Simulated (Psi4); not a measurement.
# SnHSCl (SMILES [SH][Sn][Cl]): B3LYP/def2-QZVPPD (density fitting, core potential, sweep point 7), part 2 of 2

Psi4 1.11. Earlier steps stand in the parts before.

### 3 The distorted shape at the same level

The input, calc.in:

```
memory 1600 mb

molecule mol {
  0 1
  S      0.976370     2.408565    -0.443649
  Sn    -1.395700    -0.351700    -0.341800
  Cl     0.088800    -1.950300     0.607800
  H      1.967370     1.673365     0.089451
  units angstrom
  symmetry c1
}

set globals {
  basis                def2-QZVPPD
  puream               true
  scf_type             df
  dft_radial_points    99
  dft_spherical_points 590
}

e_tot, wfn = energy('b3lyp', return_wfn=True)
```

Run with:

```sh
$ psi4 -i calc.in -o calc.out -n 1
```

calc.out:

```text
Psi4 1.11 release

   => Loading Basis Set <=

    Name: DEF2-QZVPPD
    Role: ORBITAL
    Keyword: BASIS

    !!!  WARNING: ECP capability is in beta. Please check occupations closely.  !!!

         ---------------------------------------------------------
                                   SCF
                              RKS Reference
                        1 Threads,   1525 MiB Core
         ---------------------------------------------------------

  ==> Geometry <==

    Molecular point group: c1
    Full point group: C1

    Geometry (in Angstrom), charge = 0, multiplicity = 1:

       Center              X                  Y                   Z               Mass
    ------------   -----------------  -----------------  -----------------  -----------------
         S            1.673959937495     2.577188511717    -0.263598112788    31.972071174400
         SN          -0.698110062505    -0.183076488283    -0.161749112788   119.902201630000
         CL           0.786389937495    -1.781676488283     0.787850887212    34.968852682000
         H            2.664959937495     1.841988511717     0.269501887212     1.007825032230

  Running in c1 symmetry.

  Rotational constants: A =      0.11994  B =      0.04276  C =      0.03152 [cm^-1]
  Rotational constants: A =   3595.70648  B =   1282.06189  C =    945.08757 [MHz]
  Nuclear repulsion =  177.264859481611296

  Charge       = 0
  Multiplicity = 1
  Electrons    = 56
  Nalpha       = 28
  Nbeta        = 28

  ==> Algorithm <==

  SCF Algorithm Type is DF.
  DIIS enabled.
  MOM disabled.
  Fractional occupation disabled.
  Guess Type is SAD.
  Energy threshold   = 1.00e-06
  Density threshold  = 1.00e-06
  Integral threshold = 1.00e-12

  ==> Primary Basis <==

  Basis Set: DEF2-QZVPPD
    Blend: DEF2-QZVPPD
    Number of shells: 85
    Number of basis functions: 279
    Number of Cartesian functions: 341
    Spherical Harmonics?: true
    Max angular momentum: 4

  Core potential: DEF2-QZVPPD
    Number of shells: 4
    Number of ECP primitives: 18
    Number of ECP core electrons: 28
    Max angular momentum: 3

  ==> DFT Potential <==

   => LibXC <=

    Version 7.1.2

   => Composite Functional: B3LYP <=

    B3LYP Hyb-GGA Exchange-Correlation Functional

    Deriv               =              1
    GGA                 =           TRUE
    Meta                =          FALSE

    Exchange Hybrid     =           TRUE
    MP2 Hybrid          =          FALSE

   => Exchange Functionals <=

    0.0800   Slater exchange
    0.7200         Becke 88

   => Exact (HF) Exchange <=

    0.2000               HF

   => Correlation Functionals <=

    0.1900   Vosko, Wilk & Nusair (VWN5_RPA)
    0.8100   Lee, Yang & Parr

   => LibXC Density Thresholds  <==

    XC_HYB_GGA_XC_B3LYP:  1.00E-15

   => Molecular Quadrature <=

    Radial Scheme          =       TREUTLER
    Pruning Scheme         =           NONE
    Nuclear Scheme         =       TREUTLER

    Blocking Scheme        =         OCTREE
    BS radius alpha        =              1
    Pruning alpha          =              1
    Radial Points          =             99
    Spherical Points       =            590
    Total Points           =         226926
    Total Blocks           =           1789
    Max Points             =            256
    Max Functions          =            258
    Weights Tolerance      =       1.00E-15

   => Loading Basis Set <=

    Name: (DEF2-QZVPPD AUX)
    Role: JKFIT
    Keyword: DF_BASIS_SCF

  ==> Integral Setup <==

  DFHelper Memory: AOs need 0.282 GiB; user supplied 0.282 GiB.
  SCF_SUBTYPE=INCORE selected. In-core MEM_DF algorithm will be used.
  Using in-core AOs.

  ==> MemDFJK: Density-Fitted J/K Matrices <==

    J tasked:                   Yes
    K tasked:                   Yes
    wK tasked:                   No
    Memory [MiB]:               289
    Algorithm:                 Core
    Schwarz Cutoff:           1E-12
    Mask sparsity (%):       8.5996
    Fitting Condition:        1E-10

   => Auxiliary Basis Set <=

  Basis Set: (DEF2-QZVPPD AUX)
    Blend: DEF2-UNIVERSAL-JKFIT
    Number of shells: 128
    Number of basis functions: 492
    Number of Cartesian functions: 639
    Spherical Harmonics?: true
    Max angular momentum: 5

  Cached 50.0% of DFT collocation blocks in 0.605 [GiB].

  Minimum eigenvalue in the overlap matrix is 2.2726991162E-04.
  Reciprocal condition number of the overlap matrix is 3.1760079127E-05.
    Using symmetric orthogonalization.

  ==> Pre-Iterations <==

  SCF Guess: Superposition of Atomic Densities via on-the-fly atomic UHF (no occupation information).

   -------------------------
    Irrep   Nso     Nmo
   -------------------------
     A        279     279
   -------------------------
    Total     279     279
   -------------------------

  ==> Iterations <==

                           Total Energy        Delta E     RMS |[F,P]|

   @DF-RKS iter SAD: -1072.09087220287961   -1.07209e+03   0.00000e+00
   @DF-RKS iter   1: -1072.71614862942806   -6.25276e-01   4.17891e-03 DIIS/ADIIS
   @DF-RKS iter   2: -1070.14849776720416    2.56765e+00   6.35534e-03 DIIS/ADIIS
   @DF-RKS iter   3: -1072.75826977447468   -2.60977e+00   3.22007e-03 DIIS/ADIIS
   @DF-RKS iter   4: -1073.37625252933071   -6.17983e-01   1.18382e-03 DIIS/ADIIS
   @DF-RKS iter   5: -1073.46581841906936   -8.95659e-02   6.14143e-04 DIIS/ADIIS
   @DF-RKS iter   6: -1073.47039725153718   -4.57883e-03   4.48529e-04 DIIS/ADIIS
   @DF-RKS iter   7: -1073.48238726509931   -1.19900e-02   1.99180e-04 DIIS/ADIIS
   @DF-RKS iter   8: -1073.48557508600129   -3.18782e-03   4.90608e-05 DIIS
   @DF-RKS iter   9: -1073.48573329778333   -1.58212e-04   1.36385e-05 DIIS
   @DF-RKS iter  10: -1073.48574330234214   -1.00046e-05   3.05421e-06 DIIS
   @DF-RKS iter  11: -1073.48574395699961   -6.54657e-07   2.32295e-06 DIIS
   @DF-RKS iter  12: -1073.48574427493895   -3.17939e-07   1.73248e-06 DIIS
   @DF-RKS iter  13: -1073.48574460591090   -3.30972e-07   5.30917e-07 DIIS
  Energy and wave function converged.

  ==> Post-Iterations <==

   Electrons on quadrature grid:
      Ntotal   =   55.9999993229 ; deviation = -6.771e-07

    Orbital Energies [Eh]
    ---------------------

    Doubly Occupied:

       1A   -101.539219     2A    -88.814017     3A     -9.470559
       4A     -7.892754     5A     -7.229051     6A     -7.226224
       7A     -7.225311     8A     -5.854646     9A     -5.853159
      10A     -5.848794    11A     -5.180276    12A     -3.523606
      13A     -3.518784    14A     -3.516753    15A     -1.103868
      16A     -1.101821    17A     -1.100428    18A     -1.098340
      19A     -1.095907    20A     -0.824838    21A     -0.655918
      22A     -0.503679    23A     -0.356565    24A     -0.352907
      25A     -0.351041    26A     -0.347728    27A     -0.229345
      28A     -0.214991

    Virtual:

      29A     -0.154402    30A     -0.129366    31A     -0.068654
      32A     -0.013243    33A      0.017694    34A      0.024588
      35A      0.025940    36A      0.031124    37A      0.040053
      38A      0.042362    39A      0.046926    40A      0.047064
      41A      0.057050    42A      0.068373    43A      0.077146
      44A      0.086483    45A      0.089952    46A      0.099959
      47A      0.100299    48A      0.123743    49A      0.131283
      50A      0.139492    51A      0.151411    52A      0.156368
      53A      0.159870    54A      0.167268    55A      0.169645
      56A      0.180645    57A      0.183066    58A      0.195444
      59A      0.205205    60A      0.206483    61A      0.220381
      62A      0.233181    63A      0.236985    64A      0.244361
      65A      0.246843    66A      0.250034    67A      0.254977
      68A      0.272118    69A      0.302421    70A      0.317959
      71A      0.318118    72A      0.346330    73A      0.362304
      74A      0.382814    75A      0.397759    76A      0.399716
      77A      0.406559    78A      0.436380    79A      0.436758
      80A      0.439658    81A      0.444974    82A      0.452961
      83A      0.453589    84A      0.458686    85A      0.468499
      86A      0.484131    87A      0.484955    88A      0.490997
      89A      0.519176    90A      0.529483    91A      0.567526
      92A      0.587324    93A      0.612028    94A      0.622818
      95A      0.625229    96A      0.637377    97A      0.650687
      98A      0.655232    99A      0.662782   100A      0.669500
     101A      0.693821   102A      0.725240   103A      0.820499
     104A      0.849643   105A      0.969045   106A      0.991600
     107A      1.045707   108A      1.056306   109A      1.061639
     110A      1.080398   111A      1.097530   112A      1.099882
     113A      1.112843   114A      1.128109   115A      1.130684
     116A      1.134006   117A      1.141693   118A      1.147515
     119A      1.153040   120A      1.155200   121A      1.189679
     122A      1.196785   123A      1.198795   124A      1.210757
     125A      1.217488   126A      1.226900   127A      1.250829
     128A      1.254726   129A      1.260261   130A      1.292117
     131A      1.296657   132A      1.311791   133A      1.316710
     134A      1.320234   135A      1.327003   136A      1.333662
     137A      1.342026   138A      1.349334   139A      1.372208
     140A      1.383443   141A      1.429514   142A      1.478259
     143A      1.480412   144A      1.488045   145A      1.498782
     146A      1.521594   147A      1.534912   148A      1.567245
     149A      1.611535   150A      1.673206   151A      1.680388
     152A      1.708250   153A      1.738619   154A      1.744280
     155A      1.751869   156A      1.768978   157A      1.807765
     158A      2.067934   159A      2.098463   160A      2.106258
     161A      2.120207   162A      2.147599   163A      2.202574
     164A      2.256569   165A      2.329410   166A      2.353408
     167A      2.382429   168A      2.556036   169A      2.596253
     170A      2.710498   171A      2.738841   172A      2.802094
     173A      2.807469   174A      2.815755   175A      2.817141
     176A      2.825380   177A      2.827204   178A      2.842276
     179A      2.850497   180A      2.858938   181A      2.884523
     182A      2.911623   183A      3.005842   184A      3.011390
     185A      3.027340   186A      3.034322   187A      3.087643
     188A      3.105884   189A      3.159461   190A      3.194021
     191A      3.244096   192A      3.300024   193A      3.304153
     194A      3.315447   195A      3.328260   196A      3.337362
     197A      3.349583   198A      3.383791   199A      3.409863
     200A      3.413510   201A      3.493016   202A      3.567088
     203A      3.567969   204A      3.569434   205A      3.571534
     206A      3.571905   207A      3.574453   208A      3.610444
     209A      3.612288   210A      3.697376   211A      3.703046
     212A      3.710434   213A      3.804805   214A      3.883637
     215A      3.891478   216A      3.897375   217A      3.922680
     218A      3.968779   219A      3.977218   220A      3.989294
     221A      4.107888   222A      4.112318   223A      4.116737
     224A      4.325100   225A      4.337176   226A      4.388364
     227A      4.958295   228A      5.858054   229A      5.859128
     230A      6.337879   231A      6.341676   232A      6.545670
     233A      6.839758   234A      6.889875   235A      6.914024
     236A      7.319053   237A      7.981303   238A      7.992427
     239A      8.048846   240A      8.068925   241A      8.424864
     242A      8.528585   243A      8.537300   244A      8.673802
     245A      8.769159   246A      8.805805   247A      8.859962
     248A      8.880015   249A      8.912303   250A      8.997663
     251A      9.001680   252A      9.014462   253A      9.030331
     254A      9.067624   255A      9.095747   256A      9.298685
     257A     10.559310   258A     10.698846   259A     10.709271
     260A     10.738648   261A     10.749687   262A     10.847156
     263A     12.091706   264A     24.439980   265A     28.697399
     266A     28.728604   267A     28.777115   268A     29.101610
     269A     34.483215   270A     34.517448   271A     34.587762
     272A     41.679287   273A     41.683838   274A     41.731100
     275A     72.136571   276A     83.891709   277A     98.197692
     278A    450.720701   279A    525.343452

    Final Occupation by Irrep:
              A
    DOCC [    28 ]
    NA   [    28 ]
    NB   [    28 ]

  @DF-RKS Final Energy: -1073.48574460591090

   => Energetics <=

    Nuclear Repulsion Energy =            177.2648594816112961
    One-Electron Energy =               -1916.0194266404555492
    Two-Electron Energy =                 723.6728222572638742
    DFT Exchange-Correlation Energy =     -58.4039997043305164
    Empirical Dispersion Energy =           0.0000000000000000
    VV10 Nonlocal Energy =                  0.0000000000000000
    Total Energy =                      -1073.4857446059108952

Computation Completed

Properties will be evaluated at   0.000000,   0.000000,   0.000000 [a0]

Properties computed using the SCF density matrix

 Multipole Moments:

 ------------------------------------------------------------------------------------
     Multipole            Electronic (a.u.)      Nuclear  (a.u.)        Total (a.u.)
 ------------------------------------------------------------------------------------

 L = 1.  Multiply by 2.5417464519 to convert [e a0] to [Debye]
 Dipole X            :        -53.8845788           51.8890949           -1.9954839
 Dipole Y            :        -17.9602154           16.5555536           -1.4046619
 Dipole Z            :        -11.3184356           11.1246603           -0.1937753
 Magnitude           :                                                    2.4479747

 ------------------------------------------------------------------------------------

	total time  =         34 seconds =       0.57 minutes

    Psi4 run time: 0:00:34.29
```

Wall time 35 s (1 thread of Intel Xeon Platinum 8488C (Sapphire Rapids), shared host); peak memory 1.1 GiB.

### 4 Outcome

What follows sums up all 2 parts.

At B3LYP/def2-QZVPPD (density fitting, core potential, sweep point 7):

```
                                                          quantity           value
                                         first shape: total energy  -1073.55731 Eh
                                        first shape: dipole moment          2.25 D
                                          first shape: HOMO energy        -7.33 eV
                                          first shape: LUMO energy        -3.06 eV
                                        first shape: HOMO–LUMO gap         4.27 eV
                                     distorted shape: total energy  -1073.48574 Eh
                                    distorted shape: dipole moment          6.22 D
                                      distorted shape: HOMO energy        -5.85 eV
                                      distorted shape: LUMO energy        -4.20 eV
                                    distorted shape: HOMO–LUMO gap         1.65 eV
energy change with the S1–Sn2 bond stretched from 2.427 to 3.641 Å        1.947 eV
```

**Reading.** One bond (distorted shape) is far stretched, which a spin-restricted single reference describes badly; a broken-symmetry solution may lie lower. With the S1–Sn2 bond stretched from 2.427 to 3.641 Å the energy rises by 1.95 eV (45 kcal/mol). The first shape isn't relaxed at this level, so the change isn't measured from a minimum. A restricted reference can't describe the breaking bond well at this length.
